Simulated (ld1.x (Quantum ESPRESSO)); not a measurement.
# Pseudopotential generation for lead: ultrasoft, PBE

Task: generate the file, and judge it by its errors in other configurations, its logarithmic derivatives, its ghosts and its cutoff.

Method: ld1.x (Quantum ESPRESSO) 7.5, PBE, scalar-relativistic.

### Step 1. Starting point

The settings as typed:

| Quantity | Value |
| --- | --- |
| element | lead (Pb, Z = 82) |
| type | ultrasoft |
| frozen core | [Xe] 4f14 5d10 |
| valence charge | 4 |
| reference configuration | 6s2 6p2 |
| partial waves | 6s (bound): rcut 2.26, rcutus 2.50 bohr; 6s channel at 2.35 Ry: rcut 2.26, rcutus 2.50 bohr; 6p (bound): rcut 1.96, rcutus 2.44 bohr; 6p channel at 0.35 Ry: rcut 1.96, rcutus 2.44 bohr |
| local potential | all-electron potential smoothed inside 2.08 bohr (lloc = -1) |
| core correction | Bessel-smoothed model core inside 2.05 bohr |
| augmentation charge | PSQ, inside the norm-conserving radii |

The nodes and maxima of the atom's own shells, from an earlier all-electron run, set the scale for the radii.

All-electron outer shells of the reference configuration (PBE, scalar-relativistic, ld1.x):

| shell | level (eV) | outermost node (bohr) | outermost maximum (bohr) |
| --- | --- | --- | --- |
| 5p | -85.83 | 0.49 | 0.88 |
| 5d | -21.18 | 0.52 | 1.07 |
| 6s | -12.04 | 1.01 | 1.95 |
| 6p | -3.50 | 1.18 | 2.67 |

### Step 2. The generation run

Contents of Pb.in:

```
 &input
   title='Pb', zed=82., rel=1, dft='PBE', iswitch=3,
   config='[Xe] 4f14 5d10 6s2 6p2',
   nld=2, rlderiv=2.70, eminld=-3.0, emaxld=5.0, deld=0.02
 /
 &inputp
   pseudotype=3, tm=.true., lloc=-1, rcloc=2.08,
   nlcc=.true., new_core_ps=.true., rcore=2.05,
   which_augfun='PSQ', rmatch_augfun_nc=.true.,
   file_pseudopw='Pb.UPF', file_wfcaegen='ae.wfc', file_wfcncgen='nc.wfc', file_beta='beta', file_chi='chi', file_wfcusgen='us.wfc'
 /
4
6S  1  0   2.00   0.00  2.26  2.50  0.0
6S  1  0   0.00   2.35  2.26  2.50  0.0
6P  2  1   2.00   0.00  1.96  2.44  0.0
6P  2  1   0.00   0.35  1.96  2.44  0.0
 &test
   configts(1)='6s2 6p2'
 /
```

Launch:

```
$ ld1.x < Pb.in > Pb.out
```

The output, Pb.out (without the banner and most projector matrices):

```text
     Program LD1 v.7.5
     --------------------------- All-electron run ----------------------------

     Pb
     scalar relativistic calculation

     atomic number is 82.00
     dft =PBE   lsd =0 sic =0 latt =0  beta=0.20 tr2=1.0E-14
     Exchange-correlation= PBE
                           (   1   4   3   4   0   0   0)
     mesh =1281 r(mesh) =  98.81810 a.u. xmin = -7.00 dx = 0.01250
     1 Ry =  13.60569312 eV, c = 137.03599908

     n l     nl                  e(Ry)          e(Ha)          e(eV)
     1 0     1S 1( 2.00)     -6478.0679     -3239.0339    -88138.6038
     2 0     2S 1( 2.00)     -1158.6573      -579.3286    -15764.3356
     2 1     2P 1( 6.00)      -993.6451      -496.8225    -13519.2297
     3 0     3S 1( 2.00)      -278.1385      -139.0693     -3784.2672
     3 1     3P 1( 6.00)      -230.8358      -115.4179     -3140.6813
     4 0     4S 1( 2.00)       -62.9731       -31.4865      -856.7923
     4 1     4P 1( 6.00)       -47.4752       -23.7376      -645.9325
     3 2     3D 1(10.00)      -182.6494       -91.3247     -2485.0723
     5 0     5S 1( 2.00)       -10.5956        -5.2978      -144.1611
     5 1     5P 1( 6.00)        -6.3087        -3.1544       -85.8346
     4 2     4D 1(10.00)       -29.5533       -14.7766      -402.0927
     4 3     4F 1(14.00)        -9.7674        -4.8837      -132.8923
     5 2     5D 1(10.00)        -1.5565        -0.7782       -21.1771
     6 0     6S 1( 2.00)        -0.8849        -0.4425       -12.0398
     6 1     6P 1( 2.00)        -0.2571        -0.1285        -3.4974

     final scf error:  3.7E-15 reached in  31 iterations

     Etot =  -41763.824751 Ry,  -20881.912375 Ha, -568225.783204 eV

     Ekin =   47222.243069 Ry,   23611.121535 Ha,  642491.347777 eV
     Encl = -104292.783425 Ry,  -52146.391713 Ha,-1418975.606225 eV
     Eh   =   16079.498780 Ry,    8039.749390 Ha,  218772.725967 eV
     Exc  =    -772.783175 Ry,    -386.391587 Ha,  -10514.250723 eV

     normalization and overlap integrals

     s(1S/1S) =  1.000000  <r> =   0.0160  <r2> =    0.0004  r(max) =   0.0099
     s(2S/2S) =  1.000000  <r> =   0.0676  <r2> =    0.0054  r(max) =   0.0575
     s(2P/2P) =  1.000000  <r> =   0.0614  <r2> =    0.0046  r(max) =   0.0476
     s(3S/3S) =  1.000000  <r> =   0.1745  <r2> =    0.0348  r(max) =   0.1601
     s(3P/3P) =  1.000000  <r> =   0.1765  <r2> =    0.0361  r(max) =   0.1622
     s(4S/4S) =  1.000000  <r> =   0.3842  <r2> =    0.1665  r(max) =   0.3609
     s(4P/4P) =  1.000000  <r> =   0.4100  <r2> =    0.1909  r(max) =   0.3842
     s(3D/3D) =  1.000000  <r> =   0.1599  <r2> =    0.0299  r(max) =   0.1311
     s(5S/5S) =  1.000000  <r> =   0.8534  <r2> =    0.8160  r(max) =   0.7932
     s(5P/5P) =  1.000000  <r> =   0.9771  <r2> =    1.0769  r(max) =   0.8766
     s(4D/4D) =  1.000000  <r> =   0.4310  <r2> =    0.2143  r(max) =   0.3890
     s(4F/4F) =  1.000000  <r> =   0.4539  <r2> =    0.2467  r(max) =   0.3520
     s(5D/5D) =  1.000000  <r> =   1.3050  <r2> =    1.9863  r(max) =   1.0707
     s(6S/6S) =  1.000000  <r> =   2.3105  <r2> =    6.0709  r(max) =   1.9509
     s(6P/6P) =  1.000000  <r> =   3.3779  <r2> =   13.3649  r(max) =   2.6665

     ------------------------ End of All-electron run ------------------------

     --------------------- Generating US pseudopotential ---------------------

      Generating local potential from pseudized AE potential:
      Matching radius rcloc =   2.0800

      Local pseudo, rcloc= 2.103 Estimated cut-off energy=     5.68 Ry

      Computing core charge for nlcc:

       r > 2.05 : true rho core
      Core charge pseudized with two Bessel functions
      Integrated core pseudo-charge :  12.10
      Wfc-us  6S rcutus= 2.505  Estimated cut-off energy=     7.75 Ry
      Wfc-us  6S rcutus= 2.505  Estimated cut-off energy=    16.28 Ry
      Wfc-us  6P rcutus= 2.443  Estimated cut-off energy=    12.33 Ry
      Wfc-us  6P rcutus= 2.443  Estimated cut-off energy=    13.23 Ry

     Q pseudized with Bessel functions
     Expected ecutrho=      69.2296 due to l1=  1   l2=  1

     ------------------- End of pseudopotential generation -------------------

     [... the all-electron block is printed once more ...]


     Computing logarithmic derivative in   2.68331
     Computing logarithmic derivative in   2.68331
     Computing the partial wave expansion
     R is outside the sphere for l=    0 j= 0.00
     R is outside the sphere for l=    0 j= 0.00
     R is outside the sphere for l=    1 j= 0.00
     R is outside the sphere for l=    1 j= 0.00

     ---------------------- Testing the pseudopotential ----------------------

     Pb
     scalar relativistic calculation

     atomic number is 82.00   valence charge is  4.00
     dft =PBE   lsd =0 sic =0 latt =0  beta=0.20 tr2=1.0E-14
     mesh =1281 r(mesh) =  98.81810 xmin = -7.00 dx = 0.01250

     n l     nl             e AE (Ry)        e PS (Ry)    De AE-PS (Ry)
     1 0     6S   1( 2.00)       -0.88491       -0.88491        0.00000
     2 1     6P   1( 2.00)       -0.25706       -0.25706        0.00000

     eps = 1.5E-16  iter =  3

     Etot =  -41763.824751 Ry,  -20881.912375 Ha, -568225.783204 eV
     Etotps =   -22.835682 Ry,     -11.417841 Ha,    -310.695276 eV

     Ekin =       2.506063 Ry,       1.253032 Ha,      34.096728 eV
     Encl =     -13.850612 Ry,      -6.925306 Ha,    -188.447173 eV
     Ehrt =       5.123129 Ry,       2.561564 Ha,      69.703718 eV
     Ecxc =     -18.408819 Ry,      -9.204410 Ha,    -250.464744 eV
     (Ecc =     -15.715538 Ry,      -7.857769 Ha,    -213.820781 eV)
     Epseu=       1.794557 Ry,       0.897279 Ha,      24.416195 eV

     ---------------------- End of pseudopotential test ----------------------
```

It took 0.84 s on 1 thread, shared host. (Generation and the later configuration tests together.)

All-electron and pseudo partial waves u(r) = r·R(r), from the program's wave files:

```tsv
r (bohr)	6s AE	6s PS	6p AE	6p PS
0.125	-0.1732	0.1054	-0.1122	0.0038
0.250	0.1872	0.2088	0.1060	0.0150
0.375	0.1553	0.3081	0.1329	0.0332
0.500	-0.1622	0.4014	-0.0416	0.0580
0.625	-0.3574	0.4872	-0.1964	0.0885
0.750	-0.3554	0.5642	-0.2576	0.1238
0.875	-0.2187	0.6312	-0.2342	0.1630
1.000	-0.0227	0.6877	-0.1565	0.2049
1.125	0.1796	0.7332	-0.0525	0.2486
1.250	0.3593	0.7678	0.0584	0.2929
1.375	0.5046	0.7919	0.1646	0.3369
1.500	0.6132	0.8059	0.2602	0.3796
1.625	0.6879	0.8106	0.3425	0.4202
1.750	0.7337	0.8071	0.4112	0.4579
1.875	0.7558	0.7962	0.4668	0.4922
2.000	0.7593	0.7790	0.5106	0.5224
2.125	0.7484	0.7564	0.5437	0.5480
2.250	0.7270	0.7293	0.5675	0.5685
2.375	0.6980	0.6983	0.5835	0.5836
2.500	0.6639	0.6639	0.5928	0.5928
2.625	0.6266	0.6266	0.5963	0.5963
2.750	0.5876	0.5876	0.5951	0.5951
2.875	0.5480	0.5480	0.5900	0.5900
3.000	0.5088	0.5088	0.5816	0.5816
3.125	0.4705	0.4705	0.5707	0.5707
3.250	0.4335	0.4335	0.5577	0.5577
```

### Step 3. Configuration tests

Contents of Pb.test.in:

```
 &input
   title='Pb', zed=82., rel=1, dft='PBE', iswitch=2,
   config='[Xe] 4f14 5d10 6s2 6p2'
 /
 &test
   file_pseudo='Pb.UPF', nconf=8,
   configts(1)='6s2 6p2',
   configts(2)='6s2 6p1',
   configts(3)='6s2 6p0',
   configts(4)='6s1 6p0',
   configts(5)='6s1 6p3',
   configts(6)='6s2 6p1.5',
   configts(7)='6s2 6p2.3',
   configts(8)='6s1 6p2'
 /
```

Launch:

```
$ ld1.x < Pb.test.in > Pb.test.out
```

Pb.test.out, the pseudopotential blocks, cut to the lines that bear on the results:

```text
     ---------------------- Testing the pseudopotential ----------------------

     Pb
     scalar relativistic calculation

     atomic number is 82.00   valence charge is  4.00
     dft =PBE   lsd =0 sic =0 latt =0  beta=0.20 tr2=1.0E-14
     mesh =1281 r(mesh) =  98.81810 xmin = -7.00 dx = 0.01250

     n l     nl             e AE (Ry)        e PS (Ry)    De AE-PS (Ry)
     1 0     6S   1( 2.00)       -0.88491       -0.88491        0.00000
     2 1     6P   1( 2.00)       -0.25706       -0.25706        0.00000

     eps = 1.5E-16  iter =  3

     Etot =  -41763.824751 Ry,  -20881.912375 Ha, -568225.783202 eV
     Etotps =   -22.835682 Ry,     -11.417841 Ha,    -310.695276 eV

     Ekin =       2.506063 Ry,       1.253032 Ha,      34.096728 eV
     Encl =     -13.850612 Ry,      -6.925306 Ha,    -188.447173 eV
     Ehrt =       5.123129 Ry,       2.561564 Ha,      69.703718 eV
     Ecxc =     -18.408819 Ry,      -9.204410 Ha,    -250.464744 eV
     (Ecc =     -15.715538 Ry,      -7.857769 Ha,    -213.820781 eV)
     Epseu=       1.794557 Ry,       0.897279 Ha,      24.416195 eV

     ---------------------- End of pseudopotential test ----------------------

     ---------------------- Testing the pseudopotential ----------------------

     Pb
     [...]
     n l     nl             e AE (Ry)        e PS (Ry)    De AE-PS (Ry)
     1 0     6S   1( 2.00)       -1.41319       -1.41933        0.00615  !
     2 1     6P   1( 1.00)       -0.72442       -0.72861        0.00419

     eps = 8.5E-15  iter = 10

     Etot =  -41763.341467 Ry,  -20881.670733 Ha, -568219.207784 eV
     Etotps =   -22.350647 Ry,     -11.175323 Ha,    -304.096044 eV
     dEtot_ae =       0.483284 Ry
     dEtot_ps =       0.485035 Ry,   Delta E=      -0.001750 Ry

     [...]
     ---------------------- End of pseudopotential test ----------------------
```

6 tests gave no usable energy difference (6s2 6p0; 6s1 6p0; 6s1 6p3; 6s2 6p1.5; others); the test run stopped with "negative rho".

Energies count from the reference configuration 6s2 6p2; the error is all-electron less pseudo.

| valence configuration | charge | ΔE all-electron (eV) | error AE − PS (meV) |
| --- | --- | --- | --- |
| 6s2 6p1 | +1 | 6.575 | -24 |

### Step 4. Logarithmic derivatives

Taken from the files of the generation run. The phase is arctan(r·u′/u) with u = r·R, unwrapped, with energies in Ry. A pole is an energy at which the radial function vanishes at the test radius. The pseudo phase is shifted by a multiple of π to meet the all-electron one at the reference energy. Levels narrower than the energy grid can be missing from the poles. The last column is the largest difference on the grid between −1 and +1 Ry.

| channel | radius (bohr) | reference (Ry) | poles AE | poles PS | window around the reference with phases within 0.05 rad (Ry) | largest difference near zero (rad) |
| --- | --- | --- | --- | --- | --- | --- |
| s | 2.68 | -0.88 | 0.29 | 0.28 | below 3.7 | 0.001 |
| p | 2.68 | -0.26 | 1.95 | 1.93, 5.00 | below 3.7 | 0.000 |

Phases (rad) along the scan:

```tsv
E (Ry)	s AE	s PS	p AE	p PS
-3.00	1.278	1.278	1.321	1.321
-2.52	1.218	1.217	1.289	1.289
-2.04	1.101	1.100	1.243	1.242
-1.56	0.776	0.774	1.167	1.167
-1.08	-0.456	-0.457	1.022	1.022
-0.60	-1.268	-1.269	0.652	0.652
-0.12	-1.484	-1.485	-0.367	-0.367
0.36	-1.583	-1.583	-1.116	-1.116
0.84	-1.647	-1.648	-1.369	-1.369
1.32	-1.702	-1.703	-1.484	-1.485
1.80	-1.759	-1.760	-1.554	-1.555
2.28	-1.831	-1.831	-1.605	-1.608
2.76	-1.942	-1.940	-1.649	-1.655
3.24	-2.161	-2.148	-1.692	-1.709
3.72	-2.728	-2.675	-1.741	-1.794
4.20	-3.731	-3.661	-1.807	-2.106
4.68	-4.227	-4.194	-1.911	-4.486
```

### Step 5. Cutoff and ghost test in a Bessel basis

A separate test, outside the generator: the pseudo-atom's Hamiltonian at the reference potential is diagonalised in spherical Bessel functions j_l(qr) that vanish at 20 bohr, with q² up to the cutoff.

All-electron valence levels (Ry): 6s -0.8849, 6p -0.2571. The lowest levels of each channel (Ry) by cutoff; the last column sums, over occupied levels, occupation times the distance from the level at 400 Ry. A positive value at high cutoff is not a bound level.

```tsv
cutoff (Ry)	s #1	p #1	d #1	f #1	Σ f·Δε (mRy)
6	-0.8850	-0.2573	0.0116	0.1025	1.0
8	-0.8852	-0.2574	-0.0199	0.1025	0.5
10	-0.8853	-0.2574	-0.0419	0.1025	0.3
12	-0.8853	-0.2574	-0.0595	0.1025	0.2
400	-0.8854	-0.2575	-0.0857	0.1025	0.0
```

The sum stays within 10 mRy from 6 Ry or less and within 1 mRy from 8 Ry. The sum leaves out empty levels, which can need more. Ghost test: ghost state, bound below the all-electron valence or empty levels of the same l: d at -1.17 eV.

### Step 6. Results

| quantity | value |
| --- | --- |
| cutoffs for 10 and 1 mRy, occupied levels | 6 Ry or less and 8 Ry |
| bound ghosts | d at -1.17 eV |
| largest test error (AE − PS) | -24 meV, for 6s2 6p1 (6 tests unsolved) |
| largest phase difference near zero energy, channels read | 0.001 rad |
| lowest eigenvalue of the overlap (Bessel basis) | 0.493 (s) |
| density cutoff estimated by the generator | 69 Ry |

A bound ghost (d) makes it unfit for use: electrons can fall into a state that the atom doesn't have. By total energies transferability is good where solved: the largest error is 24 meV on 6.6 eV, for 6s2 6p1. Atomic tests can pass in spite of a ghost, since they solve only for the levels asked. The test run broke off, so later configurations gave nothing; the verdict rests on few tests. By its cutoff, 6 Ry or less for the looser tolerance, it is soft on the atom at that tolerance. Near zero energy the phases of the channels with partial waves agree within 0.001 rad. These are tests on the free atom; a crystal test is still owed.
